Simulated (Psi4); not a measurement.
# GeSe (Germanium monoselenide) at wB97X/aug-cc-pVTZ, part 2 of 2

Psi4 1.11. The steps go on from the part before.

## Step 3: The distorted shape, same level

Input file input.json:

```json
{
 "schema_name": "qcschema_input",
 "schema_version": 1,
 "molecule": {
  "schema_name": "qcschema_molecule",
  "schema_version": 2,
  "symbols": ["Ge", "Se"],
  "geometry": [0.0, 0.0, -0.6050355, 0.0, 0.0, 4.03386419],
  "molecular_charge": 0,
  "molecular_multiplicity": 1,
  "fix_symmetry": "c1"
 },
 "driver": "energy",
 "model": {
  "method": "wb97x",
  "basis": "aug-cc-pVTZ"
 },
 "keywords": {
  "puream": true,
  "e_convergence": 1e-09,
  "d_convergence": 1e-08,
  "scf_type": "pk",
  "dft_radial_points": 99,
  "dft_spherical_points": 590
 }
}
```

Started as:

```sh
psi4 --qcschema input.json -n 1 --memory 1600MB
```

stdout:

```text
Psi4 1.11 release

   => Loading Basis Set <=

    Name: AUG-CC-PVTZ
    Role: ORBITAL
    Keyword: BASIS

         ---------------------------------------------------------
                                   SCF
                              RKS Reference
                        1 Threads,   1525 MiB Core
         ---------------------------------------------------------

  ==> Geometry <==

    Molecular point group: c1
    Full point group: C_inf_v

    Geometry (in Bohr), charge = 0, multiplicity = 1:

       Center              X                  Y                   Z               Mass
    ------------   -----------------  -----------------  -----------------  -----------------
         GE           0.000000000000     0.000000000000    -2.409843161084    73.921177761000
         SE           0.000000000000     0.000000000000     2.229056528916    79.916521800000

  Running in c1 symmetry.

  Rotational constants: A = ************  B =      0.07285  C =      0.07285 [cm^-1]
  Rotational constants: A = ************  B =   2183.94801  C =   2183.94801 [MHz]
  Nuclear repulsion =  234.538376060466163

  Charge       = 0
  Multiplicity = 1
  Electrons    = 66
  Nalpha       = 33
  Nbeta        = 33

  ==> Algorithm <==

  SCF Algorithm Type is PK.
  DIIS enabled.
  MOM disabled.
  Fractional occupation disabled.
  Guess Type is SAD.
  Energy threshold   = 1.00e-09
  Density threshold  = 1.00e-08
  Integral threshold = 1.00e-12

  ==> Primary Basis <==

  Basis Set: AUG-CC-PVTZ
    Blend: AUG-CC-PVTZ
    Number of shells: 38
    Number of basis functions: 118
    Number of Cartesian functions: 138
    Spherical Harmonics?: true
    Max angular momentum: 3

  ==> DFT Potential <==

   => LibXC <=

    Version 7.1.2

   => Composite Functional: WB97X <=

    wB97X Hyb-GGA Exchange-Correlation Functional

    Deriv               =              1
    GGA                 =           TRUE
    Meta                =          FALSE

    Exchange Hybrid     =           TRUE
    MP2 Hybrid          =          FALSE

   => Exchange-Correlation Functionals <=

    1.0000   wB97X range-separated functional

   => Exact (HF) Exchange <=

    0.8423            HF,LR [omega = 0.3000]
    0.1577               HF

   => LibXC Density Thresholds  <==

    XC_HYB_GGA_XC_WB97X:  1.00E-14

   => Molecular Quadrature <=

    Radial Scheme          =       TREUTLER
    Pruning Scheme         =           NONE
    Nuclear Scheme         =       TREUTLER

    Blocking Scheme        =         OCTREE
    BS radius alpha        =              1
    Pruning alpha          =              1
    Radial Points          =             99
    Spherical Points       =            590
    Total Points           =         113863
    Total Blocks           =           1012
    Max Points             =            256
    Max Functions          =            118
    Weights Tolerance      =       1.00E-15

  ==> Integral Setup <==

  Using in-core PK algorithm.
   Calculation information:
      Number of atoms:                   2
      Number of AO shells:              38
      Number of primitives:            246
      Number of atomic orbitals:       138
      Number of basis functions:       118

      Integral cutoff                 1.00e-12
      Number of threads:                 1

  Performing in-core PK
  Using 73952193 doubles for integral storage.
  We computed 274697 shell quartets total.
  Whereas there are 274911 unique shell quartets.

  Computing range-separated integrals for PK
  We computed 274697 wK shell quartets total.
  Whereas there are 274911 wK unique shell quartets.

  ==> DiskJK: Disk-Based J/K Matrices <==

    J tasked:                  Yes
    K tasked:                  Yes
    wK tasked:                 Yes
    Omega:               3.000E-01
    Memory [MiB]:             1029
    Schwarz Cutoff:          1E-12

  Cached 25.0% of DFT collocation blocks in 0.084 [GiB].

  Minimum eigenvalue in the overlap matrix is 3.8410487408E-04.
  Reciprocal condition number of the overlap matrix is 7.9664798079E-05.
    Using symmetric orthogonalization.

  ==> Pre-Iterations <==

  SCF Guess: Superposition of Atomic Densities via on-the-fly atomic UHF (no occupation information).

   -------------------------
    Irrep   Nso     Nmo
   -------------------------
     A        118     118
   -------------------------
    Total     118     118
   -------------------------

  ==> Iterations <==

                        Total Energy        Delta E     RMS |[F,P]|

   @RKS iter SAD: -4472.09327315155406   -4.47209e+03   0.00000e+00
   @RKS iter   1: -4477.41749339050693   -5.32422e+00   2.05744e-02 ADIIS/DIIS
   @RKS iter   2: -4477.77859169422118   -3.61098e-01   2.03600e-02 ADIIS/DIIS
   @RKS iter   3: -4478.70901806579059   -9.30426e-01   8.80953e-04 ADIIS/DIIS
   @RKS iter   4: -4478.71144134514452   -2.42328e-03   3.44127e-04 ADIIS/DIIS
   @RKS iter   5: -4478.71212541248224   -6.84067e-04   2.65035e-04 ADIIS/DIIS
   @RKS iter   6: -4478.71270497278965   -5.79560e-04   2.33160e-05 DIIS
   @RKS iter   7: -4478.71271432319736   -9.35041e-06   6.01154e-06 DIIS
   @RKS iter   8: -4478.71271525426528   -9.31068e-07   2.92645e-06 DIIS
   @RKS iter   9: -4478.71271552581402   -2.71549e-07   1.02281e-06 DIIS
   @RKS iter  10: -4478.71271558158060   -5.57666e-08   1.98956e-07 DIIS
   @RKS iter  11: -4478.71271558331682   -1.73623e-09   2.39983e-08 DIIS
   @RKS iter  12: -4478.71271558334229   -2.54659e-11   3.47059e-09 DIIS
  Energy and wave function converged.

  ==> Post-Iterations <==

   Electrons on quadrature grid:
      Ntotal   =   65.9999995977 ; deviation = -4.023e-07

    Orbital Energies [Eh]
    ---------------------

    Doubly Occupied:

       1A   -453.670650     2A   -398.632250     3A    -58.077321
       4A    -52.130064     5A    -52.129436     6A    -52.129436
       7A    -49.881400     8A    -44.403829     9A    -44.403829
      10A    -44.401148    11A     -7.893862    12A     -6.382601
      13A     -5.837680    14A     -5.835882    15A     -5.835882
      16A     -4.558504    17A     -4.558504    18A     -4.549036
      19A     -2.200354    20A     -2.199686    21A     -2.199686
      22A     -2.198265    23A     -2.198265    24A     -1.389454
      25A     -1.389454    26A     -1.381887    27A     -1.381887
      28A     -1.379870    29A     -0.767015    30A     -0.581900
      31A     -0.355709    32A     -0.327455    33A     -0.327455

    Virtual:

      34A     -0.049305    35A     -0.049305    36A      0.030098
      37A      0.050018    38A      0.064850    39A      0.064850
      40A      0.078954    41A      0.097346    42A      0.115267
      43A      0.115267    44A      0.131054    45A      0.131054
      46A      0.165567    47A      0.170950    48A      0.170950
      49A      0.203237    50A      0.246789    51A      0.246789
      52A      0.269948    53A      0.298411    54A      0.298411
      55A      0.317692    56A      0.317692    57A      0.331239
      58A      0.408033    59A      0.408033    60A      0.427808
      61A      0.435489    62A      0.435489    63A      0.457552
      64A      0.457552    65A      0.479564    66A      0.479564
      67A      0.487675    68A      0.507755    69A      0.507755
      70A      0.512888    71A      0.581439    72A      0.581439
      73A      0.642472    74A      0.642472    75A      0.652689
      76A      0.709958    77A      0.709958    78A      0.753353
      79A      0.753353    80A      0.759179    81A      0.823248
      82A      0.823248    83A      0.914022    84A      0.975288
      85A      0.975288    86A      1.101957    87A      1.298967
      88A      1.298967    89A      1.313027    90A      1.313027
      91A      1.335852    92A      1.335852    93A      1.351568
      94A      1.361933    95A      1.361933    96A      1.381323
      97A      1.381323    98A      1.425993    99A      1.599232
     100A      1.599232   101A      1.770581   102A      1.770581
     103A      1.776404   104A      1.776404   105A      1.796427
     106A      1.823607   107A      1.823611   108A      1.848844
     109A      1.848845   110A      1.902031   111A      1.930056
     112A      1.930056   113A      1.990734   114A      1.990734
     115A      2.026661   116A      2.105360   117A      2.943787
     118A      3.560742

    Final Occupation by Irrep:
              A
    DOCC [    33 ]
    NA   [    33 ]
    NB   [    33 ]

  @RKS Final Energy: -4478.71271558334229

   => Energetics <=

    Nuclear Repulsion Energy =            234.5383760604661632
    One-Electron Energy =               -6705.6523995433080927
    Two-Electron Energy =                2123.8209924006391702
    DFT Exchange-Correlation Energy =    -131.4196845011400399
    Empirical Dispersion Energy =           0.0000000000000000
    VV10 Nonlocal Energy =                  0.0000000000000000
    Total Energy =                      -4478.7127155833431971

Computation Completed

Properties will be evaluated at   0.000000,   0.000000,   0.000000 [a0]

Properties computed using the SCF density matrix

 Multipole Moments:

 ------------------------------------------------------------------------------------
     Multipole            Electronic (a.u.)      Nuclear  (a.u.)        Total (a.u.)
 ------------------------------------------------------------------------------------

 L = 1.  Multiply by 2.5417464519 to convert [e a0] to [Debye]
 Dipole X            :         -0.0000000            0.0000000           -0.0000000
 Dipole Y            :         -0.0000000            0.0000000           -0.0000000
 Dipole Z            :         -0.1121174           -1.3270592           -1.4391766
 Magnitude           :                                                    1.4391766

 ------------------------------------------------------------------------------------

	total time  =        160 seconds =       2.67 minutes

    Psi4 run time: 0:02:40.39
```

The result, in JSON:

```text
{
 "driver": "energy",
 "model": {
  "method": "wb97x",
  "basis": "aug-cc-pVTZ"
 },
 "success": true,
 "return_result": -4478.712715583342,
 "properties": {
  "calcinfo_nbasis": 118,
  "calcinfo_nmo": 118,
  "calcinfo_nalpha": 33,
  "calcinfo_nbeta": 33,
  "calcinfo_natom": 2,
  "nuclear_repulsion_energy": 234.53837606046616,
  "return_energy": -4478.712715583342,
  "scf_one_electron_energy": -6705.652399543308,
  "scf_two_electron_energy": 2123.820992400639,
  "scf_xc_energy": -131.41968450114004,
  "scf_dipole_moment": [-1.9612712462161433e-11, -8.66107029997952e-12, -1.4391765537972407],
  "scf_total_energy": -4478.712715583342,
  "scf_iterations": 12
 }
}
```

Wall time 2.7 min (1 thread of AMD EPYC 7R43 (Zen 3), shared host); peak memory 1.6 GiB.

## Step 4: Results

What follows sums up all 2 parts.

Level: wB97X/aug-cc-pVTZ.

| quantity | value |
| --- | --- |
| first shape: total energy | -4478.74840 Eh |
| first shape: dipole moment | 2.06 D |
| first shape: HOMO energy | -9.72 eV |
| first shape: LUMO energy | -0.60 eV |
| first shape: HOMO–LUMO gap | 9.11 eV |
| distorted shape: total energy | -4478.71272 Eh |
| distorted shape: dipole moment | 3.66 D |
| distorted shape: HOMO energy | -8.91 eV |
| distorted shape: LUMO energy | -1.34 eV |
| distorted shape: HOMO–LUMO gap | 7.57 eV |
| energy change with the Ge1–Se2 bond stretched from 2.135 to 2.455 Å | 0.971 eV |

With the Ge1–Se2 bond stretched from 2.135 to 2.455 Å the energy rises by 0.97 eV (93.7 kJ/mol). The first shape isn't relaxed at this level, so the change isn't measured from a minimum.
